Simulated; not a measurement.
# GeNH₂+ (singlet): inputs that go wrong

2 inputs are run for GeNH₂+ (singlet) as typed; the log has to tell whether the result can be used and what must change.

Program: an electronic-structure code, Gaussian basis. Level of theory: the settings change from run to run. These are calculated values, not measurements.

34 further runs of the same task are left out: 12 for a known fault of the program, 7 that didn't finish, 15 set aside as unsound or not needed.

**1. The system**

The geometry is a PBE0/def2-TZVP stationary point (not a proven minimum) of the parent state, kept for this charge and spin. No spin-orbit coupling is included. 

4 atoms, charge 1, spin multiplicity 1.

Atoms are counted from 1 here; the program's logs count them from 0.

Bond lengths: Ge1–N2 1.713 Å, Ge1–H3 1.581 Å, N2–H4 1.013 Å. Angles: N2–Ge1–H3 106.3°, Ge1–N2–H4 127.4°.

**2. Attempt 1**

File in.yaml:

```yaml
crystal:
  periodic: [false, false, false]
  atoms:
    - {symbol: Ge, position_ang: [0.000000, -0.050581, 0.287692]}
    - {symbol: N, position_ang: [0.000000, 0.199167, -1.406789]}
    - {symbol: H, position_ang: [0.000000, 1.385599, 0.948607]}
    - {symbol: H, position_ang: [0.000000, -0.508046, -2.132666]}
basis:
  gaussian: {orbitals: cc-pVDZ}
total_charge: 1
correlation: {method: fic_mrcisd_q, electrons: valence, active_space: {window: {electrons: 2, orbitals: 2}}}
scf: {lower_state_search: off}
magnetization: {spin_polarized: true, initial_magnetization: 0}
```

The run is started by

```bash
$ dft run in.yaml --threads 1 --pin off --events-out ev --progress --plain --max-ram 2393MiB
```

Standard output:

```text
Error: invalid value for `correlation.active_space`: it starts from restricted Hartree–Fock orbitals; set hamiltonian.xc: hf without magnetization.spin_polarized
```

Run time: 0.03 s. Hardware: 1 thread of Intel Xeon 6975P-C, shared host.

**Diagnosis.** The run was refused. An active space is asked on unrestricted orbitals. To mend it, drop spin_polarized: true.

**3. Attempt 2**

File in.yaml:

```yaml
crystal:
  periodic: [false, false, false]
  atoms:
    - {symbol: Ge, position_ang: [0.000000, -0.050581, 0.287692]}
    - {symbol: N, position_ang: [0.000000, 0.199167, -1.406789]}
    - {symbol: H, position_ang: [0.000000, 1.385599, 0.948607]}
    - {symbol: H, position_ang: [0.000000, -0.508046, -2.132666]}
basis:
  gaussian: {orbitals: cc-pVDZ}
total_charge: 1
magnetization: {spin_polarized: false}
correlation: {method: fic_mrcisd_q, electrons: outside_noble_gas}
scf: {lower_state_search: off}
output: {forces: true}
```

The command is unchanged.

Standard output:

```text
Error: this correlation method needs an active space: name one as the reference
```

Run time: 0.03 s. Hardware: 1 thread of Intel Xeon 6975P-C, shared host.

Diagnosis: The run was refused. This method needs an active space and has none. Cure: add an active_space block.

**4. Summary**

```tsv
attempt	level	ended	cause	time
1	MRCISD+Q(2,2)/cc-pVDZ	refused	an active space is asked on unrestricted orbitals	0.03 s
2	'fic_mrcisd_q'/cc-pVDZ	refused	this method needs an active space and has none	0.03 s
```

2 refused.
